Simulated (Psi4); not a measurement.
# CH3ClIn (SMILES [CH3][In][Cl]): UM06-2X/def2-SVP (core potential)

What is the vertical ionisation energy of CH3ClIn at UM06-2X/def2-SVP (core potential)? 

The results are computed with Psi4 1.11.

## Step 1: Starting point

CH3ClIn has 6 atoms, charge 0, and is taken as a doublet. As SMILES, `[CH3][In][Cl]`. The coordinates come from a PBE0-D4/def2-TZVP relaxation.

Bond lengths: C1–In2 2.214 Å, In2–Cl3 2.383 Å, C1–H4 1.090 Å, C1–H5 1.087 Å, C1–H6 1.090 Å. Angles: C1–In2–Cl3 112.2°, In2–C1–H4 106.0°, In2–C1–H5 110.5°, In2–C1–H6 106.1°, H4–C1–H5 111.6°, H4–C1–H6 110.7°, H5–C1–H6 111.6°.

## Step 2: Energy and gradient at UM06-2X/def2-SVP (core potential)

Input file ch3clin.py:

```python
import psi4

psi4.set_memory(1600000000)
psi4.set_num_threads(1)
psi4.core.set_output_file('psi4.out', False)

molecule = psi4.geometry("""
0 2
C      0.740500    -0.195100    -0.316400
In    -1.031600     1.116800    -0.120100
Cl    -2.649300     0.223900     1.384500
H      0.366000    -1.156300    -0.668900
H      1.457300     0.235100    -1.011300
H      1.159000    -0.288400     0.686000
units angstrom
symmetry c1
no_reorient
no_com
""")

psi4.set_options({
    'basis': 'def2-SVP',
    'reference': 'uks',
    'puream': True,
    'e_convergence': 1e-09,
    'd_convergence': 1e-08,
    'scf_type': 'pk',
    'dft_radial_points': 99,
    'dft_spherical_points': 590,
    'maxiter': 200,
})

E, wfn = psi4.gradient("m06-2x", molecule=molecule, return_wfn=True)
psi4.oeprop(wfn, "MAYER_INDICES", "WIBERG_LOWDIN_INDICES", "LOWDIN_CHARGES", title="M06-2X")
print('gradient / Eh bohr^-1')
print(E.np.round(6))
print(f'energy = {wfn.energy():.10f} Eh')
```

Launch:

```
$ python ch3clin.py
```

psi4.out:

```text
[...]
    !!!  WARNING: ECP capability is in beta. Please check occupations closely.  !!!
[...]
  Running in c1 symmetry.
[...]
  Nuclear repulsion =  151.824057039081680
[...]
  Multiplicity = 2
[...]
  Nalpha       = 24
  Nbeta        = 23
[...]
    Number of basis functions: 73
[...]
   @UKS iter   1:  -689.72161676553367   -1.08116e+00   9.21156e-03 DIIS/ADIIS
[...]
   @UKS iter  14:  -689.99074852237459   -4.77485e-12   4.38954e-09 DIIS
[...]
   @S^2 Observed:                7.584224490E-01
[...]
    Orbital Energies [Eh]
    ---------------------
    Alpha Occupied:
       1A   -102.586430     2A    -10.559152     3A     -9.754791
       4A     -7.480522     5A     -7.476667     6A     -7.476549
       7A     -4.893001     8A     -3.273151     9A     -3.267385
      10A     -3.264810    11A     -0.906652    12A     -0.894739
      13A     -0.890477    14A     -0.888262    15A     -0.886004
      16A     -0.838880    17A     -0.770974    18A     -0.482001
      19A     -0.480591    20A     -0.452632    21A     -0.365419
      22A     -0.351854    23A     -0.347691    24A     -0.253880
    Alpha Virtual:
      25A     -0.035874    26A      0.044514    27A      0.056881
[...]
  @UKS Final Energy:  -689.99074852237459
   => Energetics <=
    Nuclear Repulsion Energy =            151.8240570390816799
    One-Electron Energy =               -1326.3142519966286272
    Two-Electron Energy =                 509.1562979132426108
    DFT Exchange-Correlation Energy =     -24.6568514780702301
    Empirical Dispersion Energy =           0.0000000000000000
    VV10 Nonlocal Energy =                  0.0000000000000000
    Total Energy =                       -689.9907485223745880
[...]
 Multipole Moments:
 ------------------------------------------------------------------------------------
     Multipole            Electronic (a.u.)      Nuclear  (a.u.)        Total (a.u.)
 ------------------------------------------------------------------------------------
 L = 1.  Multiply by 2.5417464519 to convert [e a0] to [Debye]
 Dipole X            :        112.9866293         -112.0161617            0.9704676
 Dipole Y            :        -46.6724437           47.0143073            0.3418636
 Dipole Z            :        -35.0249302           34.2452389           -0.7796913
 Magnitude           :                                                    1.2909673
[...]
  -Total Gradient:
     Atom            X                  Y                   Z
    ------   -----------------  -----------------  -----------------
       1        0.003842299888    -0.002979789271    -0.000416519059
       2       -0.002077583090    -0.004686500475     0.004172229428
       3        0.004939904667     0.002592942015    -0.004509399831
       4        0.000478370061     0.005053984728     0.001687159280
       5       -0.004256810478    -0.001169800795     0.003244341920
       6       -0.002959843940     0.001240294681    -0.004188555128
[...]
```

The script printed:

```text
gradient / Eh bohr^-1
[[ 0.003842 -0.00298  -0.000417]
 [-0.002078 -0.004687  0.004172]
 [ 0.00494   0.002593 -0.004509]
 [ 0.000478  0.005054  0.001687]
 [-0.004257 -0.00117   0.003244]
 [-0.00296   0.00124  -0.004189]]
energy = -689.9907485224 Eh
```

It took 28 s on 1 thread of Intel Xeon 6975P-C (Granite Rapids), shared host; peak memory 0.96 GiB.

## Step 3: The singlet cation: a single-point energy at M06-2X/def2-SVP (core potential)

Input file input.dat:

```
memory 1600 mb

molecule {
  1 1
  C      0.740500    -0.195100    -0.316400
  In    -1.031600     1.116800    -0.120100
  Cl    -2.649300     0.223900     1.384500
  H      0.366000    -1.156300    -0.668900
  H      1.457300     0.235100    -1.011300
  H      1.159000    -0.288400     0.686000
  symmetry c1
}

set {
  basis def2-SVP
  puream true
  e_convergence 1e-09
  d_convergence 1e-08
  scf_type pk
  dft_radial_points 99
  dft_spherical_points 590
}

energy("m06-2x")
```

Launch:

```
$ psi4 -n 1 input.dat output.dat
```

output.dat:

```text
[...]
    !!!  WARNING: ECP capability is in beta. Please check occupations closely.  !!!
[...]
  Running in c1 symmetry.
[...]
  Nuclear repulsion =  151.824057039081680
[...]
  Multiplicity = 1
[...]
  Nalpha       = 23
  Nbeta        = 23
[...]
    Number of basis functions: 73
[...]
   @RKS iter   1:  -689.41078592695385   -7.61919e-01   8.64334e-03 DIIS/ADIIS
[...]
   @RKS iter  13:  -689.69697179341290   -4.43379e-12   6.05306e-09 DIIS
[...]
    Orbital Energies [Eh]
    ---------------------
    Doubly Occupied:
       1A   -102.810015     2A    -10.795271     3A     -9.977460
       4A     -7.703046     5A     -7.698161     6A     -7.698104
       7A     -5.154381     8A     -3.532976     9A     -3.531883
      10A     -3.524802    11A     -1.156751    12A     -1.153719
      13A     -1.151470    14A     -1.146755    15A     -1.144880
      16A     -1.054239    17A     -0.983686    18A     -0.690719
      19A     -0.689953    20A     -0.660189    21A     -0.561815
      22A     -0.554450    23A     -0.550998
[...]
  @RKS Final Energy:  -689.69697179341290
   => Energetics <=
    Nuclear Repulsion Energy =            151.8240570390816799
    One-Electron Energy =               -1315.3022825934713183
    Two-Electron Energy =                 498.2879403635947142
    DFT Exchange-Correlation Energy =     -24.5066866026180818
    Empirical Dispersion Energy =           0.0000000000000000
    VV10 Nonlocal Energy =                  0.0000000000000000
    Total Energy =                       -689.6969717934128994
[...]
 Multipole Moments:
 ------------------------------------------------------------------------------------
     Multipole            Electronic (a.u.)      Nuclear  (a.u.)        Total (a.u.)
 ------------------------------------------------------------------------------------
 L = 1.  Multiply by 2.5417464519 to convert [e a0] to [Debye]
 Dipole X            :          6.1671108           -4.6757501            1.4913607
 Dipole Y            :         24.9468404          -24.4040155            0.5428248
 Dipole Z            :        -19.3949785           18.1858058           -1.2091728
 Magnitude           :                                                    1.9952229
[...]
```

It took 15 s on 1 thread of Intel Xeon 6975P-C (Granite Rapids), shared host; peak memory 0.97 GiB.

## Step 4: Summary of results

At UM06-2X/def2-SVP (core potential):

| quantity | value |
| --- | --- |
| doublet CH3ClIn: total energy | -689.99075 Eh |
| doublet CH3ClIn: dipole moment | 3.28 D |
| doublet CH3ClIn: HOMO energy (highest over α and β) | -6.91 eV |
| doublet CH3ClIn: LUMO energy (lowest over α and β) | -2.71 eV |
| doublet CH3ClIn: ⟨S²⟩ | 0.758 |
| doublet CH3ClIn: largest force on an atom | 0.369 eV/Å |
| singlet cation: total energy | -689.69697 Eh |
| singlet cation: HOMO energy | -14.99 eV |
| singlet cation: LUMO energy | -9.30 eV |
| singlet cation: HOMO–LUMO gap | 5.70 eV |
| vertical ionisation energy (to the singlet cation) | 7.994 eV |

The vertical ionisation energy comes to 7.99 eV (184 kcal/mol). The largest force (doublet CH3ClIn) is 0.37 eV/Å: the shape isn't a stationary point for this species at this level. Only the singlet of the ionised species was computed; a triplet could lie lower.
